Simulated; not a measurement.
# MgHgO2 (ordered alloy on zincblende lattice): maximally localised Wannier functions

Aim: build maximally localised Wannier functions for MgHgO2 (ordered alloy on zincblende lattice) from several sets of trial orbitals, and check spreads and centres, and how well the models interpolate the bands. The runs, in order: PBE, anion s p, 6×6×4; PBE, anion s p, 4×4×2; PBE, anion s p, 8×8×6; PBE, anion p, 6×6×4; PBE, metal d and anion p, 6×6×4; PBE, metal d, 6×6×4; r2SCAN, anion s p, 6×6×4; r2SCAN, metal d and anion p, 6×6×4; HSE06, anion s p, 6×6×4; HSE06, anion p, 6×6×4 (level, trial orbitals, Wannier mesh).

Method: plane waves, PAW.

3 further runs of the same task are left out: 3 that didn't finish.

## (1) The structure to begin with

Symmetry: P-4m2, No. 115, tetragonal system. Conventional cell: a = 3.388 Å, b = 3.388 Å, c = 5.039 Å, α = 90.00°, β = 90.00°, γ = 90.00°. Around Mg (site symmetry -4m2) lie 4 O at 1.98 Å. O (site symmetry 2mm) is surrounded by 2 Mg at 1.98 Å and 2 Hg at 2.26 Å. Around Hg (site symmetry -4m2) lie 4 O at 2.26 Å.

As a file:

```
CELL_PARAMETERS angstrom
3.38785 0.00000 0.00000
0.00000 3.38785 0.00000
0.00000 0.00000 5.03950
ATOMIC_POSITIONS crystal
Mg 0.00000 0.00000 0.00000
O 0.00000 0.50000 0.20232
Hg 0.50000 0.50000 0.50000
O 0.50000 0.00000 0.79768
```

Cell and atoms come from an earlier r2SCAN relaxation. No run includes spin-orbit coupling, which matters for Hg.

## (2) PBE, anion s p, 6×6×4

Input file input.yaml:

```yaml
crystal:
  lattice:
    - [3.3878496251, 0.0, 0.0]
    - [0.0, 3.3878496251, 0.0]
    - [0.0, 0.0, 5.0394973193]
  atoms:
    - { symbol: Mg, position: [0.0, 0.0, 0.0] }
    - { symbol: O, position: [0.0, 0.5, 0.2023172479] }
    - { symbol: Hg, position: [0.5, 0.5, 0.5] }
    - { symbol: O, position: [0.5, 0.0, 0.7976827521] }
kpoints:
  mp_grid: { grid: [6, 6, 4] }
  band_path:
    path:
      - [[0.0, 0.0, 0.0], [6.342856728315e-53, 0.5, 2.780375058242e-68], [0.5, 0.5, 7.39005342065e-34], [0.0, 0.0, 0.0], [-8.217692508207e-51, 1.951802815081e-84, 0.5], [-8.217692508207e-51, 0.5, 0.5], [0.5, 0.5, 0.5], [-8.217692508207e-51, 1.951802815081e-84, 0.5]]
      - [[6.342856728315e-53, 0.5, 2.780375058242e-68], [-8.217692508207e-51, 0.5, 0.5]]
      - [[0.5, 0.5, 7.39005342065e-34], [0.5, 0.5, 0.5]]
    npoints: 10
hamiltonian:
  xc: pbe
scf:
  occupations: { method: fermi_dirac, width: 0.02 }
  n_extra_bands: 6
output:
  forces: false
  stress: false
  eigenvalues: true
  wannier:
    kmesh: [6, 6, 4]
    projections: [{ species: O, l: s, shell: 2 }, { species: O, l: p, shell: 2 }]
    minimise: true
    write_hr: true
    conv_tol: 1.0e-08
    max_iter: 3000
```

Run with:

```bash
$ dft run input.yaml --threads 4 --pin off --max-ram 3686MiB --backend cpu --events-out ev --progress --plain --runs-dir out
```

What it wrote:

```text
Warning: RAYON_NUM_THREADS=4 ignored (pool sized by the plan → 4); use --threads N
scf.n_extra_bands = 6 over 21 filled bands (N_el = 42.0): the run solves 27 bands
Engine: dft, aarch64-unknown-linux-gnu
Pseudopotentials: kind: paw
Pseudopotential: Mg, paw, valence charge 10, recommended cutoff 420 eV (normal), Mg.paw
Pseudopotential: O, paw, valence charge 6, recommended cutoff 420 eV (normal), O.paw
Pseudopotential: Hg, paw, valence charge 20, recommended cutoff 420 eV (normal), Hg.paw
Functional definition: PBE
  parameter kappa = 0.804
  parameter beta = 0.06672455060314922
  exchange = pbe_x(kappa = kappa, mu = beta*pi^2/3)
  correlation = pbe_c(beta = beta)
Crystal: 4 atoms, lattice volume = 57.841 Å³
Basis set: ecut = 420 eV, 1109 PW (Γ)
Bands: 27, of which v1, the nominal top of the filled ones, is band 21 counted from 1 (20 counted from 0)
Symmetry: 8 space group operations
Space group: P-4m2 (ITA 115), of the structure as read, at distance tolerance 3.9e-5 Å
k-points: 30 of 144 (time reversal used)
Non-local potential: Mg, projectors of the file, l = 0: 3, l = 1: 2, l = 2: 1
Non-local potential: O, projectors of the file, l = 0: 2, l = 1: 2, l = 2: 1
Non-local potential: Hg, projectors of the file, l = 0: 3, l = 1: 2, l = 2: 2, l = 3: 1
PAW form: soft (Blöchl's): semilocal exchange-correlation on the pseudo side does not see the compensation charge
PAW one-centre angular grid: Mg, 110 points (default); XC on 64 Gauss nodes
PAW one-centre angular grid: O, 110 points (default); XC on 64 Gauss nodes
PAW one-centre angular grid: Hg, 590 points (default); XC on 64 Gauss nodes
Initial density: superposition of atomic densities (neutral atoms: chi_scale 0, normalization atom), corrected by the library's trained network
Initial wavefunctions: pseudopotential atomic-orbital guess
Functional: x = pbe(κ = 0.804, μ = 0.2195149727645171), c = pbe(β = 0.06672455060314922)
SCF iter   1: F=—  HF=-16872.647667 eV  |F-HF|=—  |Δ(HF+E_count)|=         —  Δρ=2.22e-3  dr2=2.05e-3  ethr=1.77e-3  ⟨swp⟩=5.9  Hψ=3355  notcnv=0
preconditioner: auto → Kerker (q_TF=auto, 2.587 Å⁻¹)  [metal: Δε(μ)=0.028 eV  Ē_g=13.668 eV  σ=0.020 eV  W_gap=0.31  n_scr=16 (ndim 8)  ℏωp=24.9 eV  f_vac=0.053  D(μ)=0.45/eV (n_scr^D=0)]
SCF iter   2: F=—  HF=-16872.648564 eV  |F-HF|=—  |Δ(HF+E_count)|=   8.97e-4  Δρ=1.10e-3  dr2=5.59e-4  ethr=4.88e-6  ⟨swp⟩=2.8  Hψ=1581  notcnv=0  defer=34
SCF iter   3: F=—  HF=-16872.648588 eV  |F-HF|=—  |Δ(HF+E_count)|=   2.34e-5  Δρ=3.61e-4  dr2=1.35e-4  ethr=1.33e-6  ⟨swp⟩=2.3  Hψ=1137  notcnv=0  defer=34
SCF iter   4: F=—  HF=-16872.648599 eV  |F-HF|=—  |Δ(HF+E_count)|=   1.15e-5  Δρ=1.61e-4  dr2=4.36e-5  ethr=3.22e-7  ⟨swp⟩=2.0  Hψ=938  notcnv=0  defer=34
SCF iter   5: F=—  HF=-16872.648604 eV  |F-HF|=—  |Δ(HF+E_count)|=   4.81e-6  Δρ=8.53e-5  dr2=5.81e-6  ethr=1.04e-7  ⟨swp⟩=2.0  Hψ=939  notcnv=0  defer=34
SCF iter   6: F=—  HF=-16872.648604 eV  |F-HF|=—  |Δ(HF+E_count)|=   2.68e-7  Δρ=3.11e-5  dr2=7.47e-7  ethr=1.38e-8  ⟨swp⟩=2.0  Hψ=1139  notcnv=0  defer=34
SCF iter   7: F=-16872.648604 eV  HF=-16872.648604 eV  |F-HF|=5.58e-8  |Δ(HF+E_count)|=   8.59e-8  Δρ=8.69e-6  dr2=6.04e-8  ethr=2.38e-10  ⟨swp⟩=4.9  Hψ=2832  notcnv=0
SCF 1 converged in 7 iterations: F = -16872.648604 eV  dr2 = 6.04e-8
NSCF: frozen V_eff on 93 k-points
NSCF: frozen V_eff on 33 k-points
the Wannier pass solved 33 of the 144 points of its mesh, and has the states at the others by symmetry: states obtained by the crystal's operations at points that were solved too leave a residual of 3.77e-13 eV (read by the count's bands and the next), within 6.67e-6 eV
SCF converged after 7 iterations
Free energy (F): -16872.648604 eV
Harris-Foulkes:  -16872.648604 eV  (|F-HF|=5.58e-8)
Internal energy: -16872.648004 eV  (E = F + TS)
E sigma→0 (E₀):  -16872.648304 eV
Entropy (-TS):   -0.000600 eV (-0.150 meV/atom)
Fermi energy:    8.137889 eV
--- Per-component energies (eV) ---
  E_band       = -773.695358
  E_kinetic    = 1029.573287
  E_local      = -5016.088535  (includes V_loc(G=0)·N_el)
  E_nonlocal   = 266.232853
  E_hartree    = 1985.934880
  E_xc         = -396.792237
  E_vxc        = -487.738495  (∫ρ·V_xc dr)
  E_paw        = -10551.924860  (= ΣΔE_a)
  E_vpaw       = -537.548013  (= ΣTr[D̂ρ^β])
  E_aug_tail   = 0.005749  (compensation charges beyond the density's cutoff)
  E_ewald      = -4189.589141
  E_smearing   = -0.000600  (= −TS)
  E_closure    = 0.000000  (closes the sum)
  Σ components = -16872.648604   (vs F -16872.648604, Δ=0.00e0)
--- Band table (eV; the first three rows and the last of 30) ---
  k-point 0: bands = ["-104.6189", "-64.4804", "-53.1346", "-53.1346", "-53.1020", "-31.2691", "-31.2243", "-31.2243", "-8.8609", "-8.1843", "2.3579", "2.4183", "2.7463", "2.7463", "3.6581", "4.5432", "6.1590", "6.1590", "7.1138", "8.1136", "8.1136", "8.1361", "14.1219", "17.2064", "19.1449", "20.3153", "20.3153"]
  k-point 1: bands = ["-104.6189", "-64.4804", "-53.1346", "-53.1346", "-53.1020", "-31.2691", "-31.2243", "-31.2243", "-8.7805", "-8.2659", "2.1930", "2.5037", "2.7111", "2.7111", "3.6585", "4.4880", "6.3160", "6.3160", "6.7538", "7.9878", "7.9878", "9.1991", "13.4071", "17.3816", "19.4429", "20.2239", "20.2239"]
  k-point 2: bands = ["-104.6189", "-64.4804", "-53.1346", "-53.1346", "-53.1020", "-31.2691", "-31.2243", "-31.2243", "-8.6572", "-8.3903", "2.0950", "2.5269", "2.6772", "2.6772", "3.6588", "4.4130", "6.4986", "6.4986", "6.6518", "7.8352", "7.8352", "10.3424", "12.4084", "17.5686", "19.7597", "20.1404", "20.1404"]
  k-point 29: bands = ["-104.6186", "-64.4793", "-53.1437", "-53.1437", "-53.1003", "-31.2653", "-31.2387", "-31.2387", "-8.2176", "-8.2176", "2.4211", "2.9108", "3.1913", "3.1913", "3.5758", "5.0222", "5.4968", "5.6768", "6.1965", "6.1965", "6.6403", "13.5591", "14.8321", "14.8321", "17.9342", "18.3833", "18.3833"]
Wannier search: line search 1 of at most 3000: gauge-dependent spread (as the search counts it) 1.6563669 Å², largest recent change 3.2e-1 Å² and fall left 1.6e-2 Å² against conv_tol 1.0e-8 Å², 0 stops escaped
```

Wall time 4 s (4 threads of Arm Neoverse V1, shared host); peak memory 0.36 GiB.

wannier.win, as written (k points left out):

```
! dft wannier90 interface
! projections by site (counted from 0) and shell: 1 2S, 3 2S, 1 2P, 3 2P
! states of the run's bands (counted from 1): 9-10, combinations of 11-21
! their least projectability: 0.5372
num_bands = 8
num_wann  = 8
num_iter  = 2000
conv_tol = 1e-8
conv_window = 5
guiding_centres = true
write_hr = true

begin unit_cell_cart
Ang
  3.3878496251  0.0  0.0
  0.0  3.3878496251  0.0
  0.0  0.0  5.0394973193
end unit_cell_cart

begin atoms_frac
Mg  0.0  0.0  0.0
O  0.0  0.5  0.2023172479
Hg  0.5  0.5  0.5
O  0.5  0.0  0.7976827521
end atoms_frac

mp_grid = 6 6 4
```

wannier.win names the bands that the functions span: 9-10, combinations of 11-21 (counted from 1; 21 are filled). Combinations are drawn from entangled bands, so such a model needn't follow any one band.

The head of wannier.spreads.toml:

```toml
omega_i_ang2 = 11.533976492505758
omega_d_ang2 = 0.017281011598114456
omega_od_ang2 = 0.7412500665830487
omega_total_ang2 = 12.29250757068692
least_projectability = 0.5372279643197369
b_vectors_match_mmn = true
n_iter = 27
converged = true
rejected_fitted_steps = 1
```

The functions (centres in Å, on-site energies from the highest level of the last filled band):

```tsv
n	x	y	z	spread (Å²)	on-site (eV)	nearest atoms	distance (Å)
1	0.000	1.387	0.966	1.189	-7.195	O2	0.31
2	2.001	0.000	4.073	1.189	-7.195	O4	0.31
3	-0.357	1.694	1.435	1.884	-3.840	O2	0.55
4	0.357	1.694	1.435	1.884	-3.840	O2	0.55
5	0.000	2.001	0.966	1.189	-7.195	O2	0.31
6	1.694	0.357	3.604	1.884	-3.840	O4	0.55
7	1.387	0.000	4.073	1.189	-7.195	O4	0.31
8	1.694	-0.357	3.604	1.884	-3.840	O4	0.55
```

The largest hoppings ⟨m, 0|H|n, R⟩, one of each Hermitian pair (signs follow the phases of the functions):

```tsv
m	n	R	distance (Å)	t (eV)
2	7	0 0 0	0.61	5.264
1	5	0 0 0	0.61	-5.264
2	6	0 0 0	0.67	3.243
1	3	0 0 0	0.67	-3.243
2	8	0 0 0	0.67	3.243
1	4	0 0 0	0.67	-3.243
3	5	0 0 0	0.67	-3.243
6	7	0 0 0	0.67	-3.243
```

Interpolated bands at the corners of the path, eV from the highest level of the last filled band:

```tsv
point	e1	e2	e3	e4	e5	e6	e7	e8
Γ	-16.97	-16.30	-3.71	-1.95	-1.95	-1.00	-0.01	-0.01
X	-16.49	-16.47	-3.59	-2.77	-1.77	-1.61	-1.31	-0.34
M	-16.33	-16.33	-3.26	-2.40	-2.04	-1.56	-1.39	-1.39
Γ	-16.97	-16.30	-3.71	-1.95	-1.95	-1.00	-0.01	-0.01
Z	-16.77	-16.50	-3.79	-1.62	-1.62	-1.48	-0.30	-0.30
R	-16.49	-16.46	-4.51	-3.84	-1.33	-0.82	-0.75	-0.23
A	-16.33	-16.33	-3.09	-2.64	-2.53	-1.92	-1.92	-1.48
Z	-16.77	-16.50	-3.79	-1.62	-1.62	-1.48	-0.30	-0.30
X	-16.49	-16.47	-3.59	-2.77	-1.77	-1.61	-1.31	-0.34
R	-16.49	-16.46	-4.51	-3.84	-1.33	-0.82	-0.75	-0.23
M	-16.33	-16.33	-3.26	-2.40	-2.04	-1.56	-1.39	-1.39
A	-16.33	-16.33	-3.09	-2.64	-2.53	-1.92	-1.92	-1.48
```

Along the path each interpolated band stays within 0.00, 0.00, 0.57, 0.15, 0.09, 0.07, 0.17, 0.06 eV of the nearest computed level, from the lowest band up.

## (3) PBE, anion s p, 4×4×2

Edit input.yaml of step 2 so:

```diff
@@ -28,3 +28,3 @@
   wannier:
-    kmesh: [6, 6, 4]
+    kmesh: [4, 4, 2]
     projections: [{ species: O, l: s, shell: 2 }, { species: O, l: p, shell: 2 }]
```

Run with:

```bash
$ dft run input.yaml --threads 4 --pin off --max-ram 3686MiB --backend cpu --events-out ev --progress --plain --runs-dir out
```

What it wrote, shortened:

```text
Warning: RAYON_NUM_THREADS=4 ignored (pool sized by the plan → 4); use --threads N
scf.n_extra_bands = 6 over 21 filled bands (N_el = 42.0): the run solves 27 bands
[...]
Pseudopotentials: kind: paw
Pseudopotential: Mg, paw, valence charge 10, recommended cutoff 420 eV (normal), Mg.paw
Pseudopotential: O, paw, valence charge 6, recommended cutoff 420 eV (normal), O.paw
Pseudopotential: Hg, paw, valence charge 20, recommended cutoff 420 eV (normal), Hg.paw
[...]
SCF converged after 7 iterations
Free energy (F): -16872.648604 eV
[...]
E sigma→0 (E₀):  -16872.648304 eV
Entropy (-TS):   -0.000600 eV (-0.150 meV/atom)
Fermi energy:    8.137889 eV
[...]
--- Band table (eV; the first three rows and the last of 30) ---
[... band rows left out ...]
[...]
Wannier search: line search 1 of at most 3000: gauge-dependent spread (as the search counts it) 1.5920665 Å², largest recent change 1.9e-1 Å² and fall left 2.1e-2 Å² against conv_tol 1.0e-8 Å², 0 stops escaped
```

Wall time 3.4 s (4 threads of Arm Neoverse V1, shared host); peak memory 0.36 GiB.

wannier.win names the bands that the functions span: 9-10, combinations of 11-21 (counted from 1; 21 are filled). Combinations are drawn from entangled bands, so such a model needn't follow any one band.

The head of wannier.spreads.toml:

```toml
omega_i_ang2 = 9.934905711948204
omega_d_ang2 = 0.008661660556655805
omega_od_ang2 = 0.7208726635248208
omega_total_ang2 = 10.664440036029681
least_projectability = 0.608179798123249
b_vectors_match_mmn = true
n_iter = 27
converged = true
rejected_fitted_steps = 0
```

The functions (centres in Å, on-site energies from the highest level of the last filled band):

```tsv
n	x	y	z	spread (Å²)	on-site (eV)	nearest atoms	distance (Å)
1	0.000	2.009	0.948	1.052	-7.217	O2	0.32
2	1.378	0.000	4.091	1.052	-7.217	O4	0.32
3	0.362	1.694	1.418	1.614	-3.825	O2	0.54
4	-0.362	1.694	1.418	1.614	-3.825	O2	0.54
5	0.000	1.378	0.948	1.052	-7.217	O2	0.32
6	1.694	0.362	3.622	1.614	-3.825	O4	0.54
7	2.009	0.000	4.091	1.052	-7.217	O4	0.32
8	1.694	-0.362	3.622	1.614	-3.825	O4	0.54
```

Along the path each interpolated band stays within 0.00, 0.00, 0.58, 0.21, 0.09, 0.13, 0.25, 0.07 eV of the nearest computed level, from the lowest band up.

## (4) PBE, anion s p, 8×8×6

Edit input.yaml of step 3 so:

```diff
@@ -28,3 +28,3 @@
   wannier:
-    kmesh: [4, 4, 2]
+    kmesh: [8, 8, 6]
     projections: [{ species: O, l: s, shell: 2 }, { species: O, l: p, shell: 2 }]
```

Run with:

```bash
$ dft run input.yaml --threads 4 --pin off --max-ram 3686MiB --backend cpu --events-out ev --progress --plain --runs-dir out
```

What it wrote, shortened:

```text
Warning: RAYON_NUM_THREADS=4 ignored (pool sized by the plan → 4); use --threads N
scf.n_extra_bands = 6 over 21 filled bands (N_el = 42.0): the run solves 27 bands
[...]
Pseudopotentials: kind: paw
Pseudopotential: Mg, paw, valence charge 10, recommended cutoff 420 eV (normal), Mg.paw
Pseudopotential: O, paw, valence charge 6, recommended cutoff 420 eV (normal), O.paw
Pseudopotential: Hg, paw, valence charge 20, recommended cutoff 420 eV (normal), Hg.paw
[...]
SCF converged after 7 iterations
Free energy (F): -16872.648604 eV
[...]
E sigma→0 (E₀):  -16872.648304 eV
Entropy (-TS):   -0.000600 eV (-0.150 meV/atom)
Fermi energy:    8.137889 eV
[...]
--- Band table (eV; the first three rows and the last of 30) ---
[... band rows left out ...]
[...]
Wannier search: line search 1 of at most 3000: gauge-dependent spread (as the search counts it) 1.9504836 Å², largest recent change 4.8e-1 Å² and fall left 6.1e-3 Å² against conv_tol 1.0e-8 Å², 0 stops escaped
```

It took 5.3 s on 4 threads of Arm Neoverse V1, shared host; peak memory 0.47 GiB.

wannier.win names the bands that the functions span: 9-10, 16-21 (counted from 1; 21 are filled).

The head of wannier.spreads.toml:

```toml
omega_i_ang2 = 14.53602218508621
omega_d_ang2 = 0.07495251019528644
omega_od_ang2 = 1.0415247427955152
omega_total_ang2 = 15.652499438077012
least_projectability = 0.3526751252476
b_vectors_match_mmn = true
n_iter = 23
converged = true
rejected_fitted_steps = 1
```

The functions (centres in Å, on-site energies from the highest level of the last filled band):

```tsv
n	x	y	z	spread (Å²)	on-site (eV)	nearest atoms	distance (Å)
1	0.000	1.388	1.004	1.331	-7.636	O2	0.31
2	2.000	0.000	4.035	1.331	-7.636	O4	0.31
3	0.347	1.694	1.512	2.582	-3.362	O2	0.60
4	-0.347	1.694	1.512	2.582	-3.362	O2	0.60
5	0.000	2.000	1.004	1.331	-7.636	O2	0.31
6	1.694	0.347	3.528	2.582	-3.362	O4	0.60
7	1.388	0.000	4.035	1.331	-7.636	O4	0.31
8	1.694	-0.347	3.528	2.582	-3.362	O4	0.60
```

Along the path each interpolated band stays within 0.00, 0.00, 0.01, 0.01, 0.02, 0.03, 0.14, 0.02 eV of the nearest computed level, from the lowest band up.

(Part 1 of 3 ends here.)
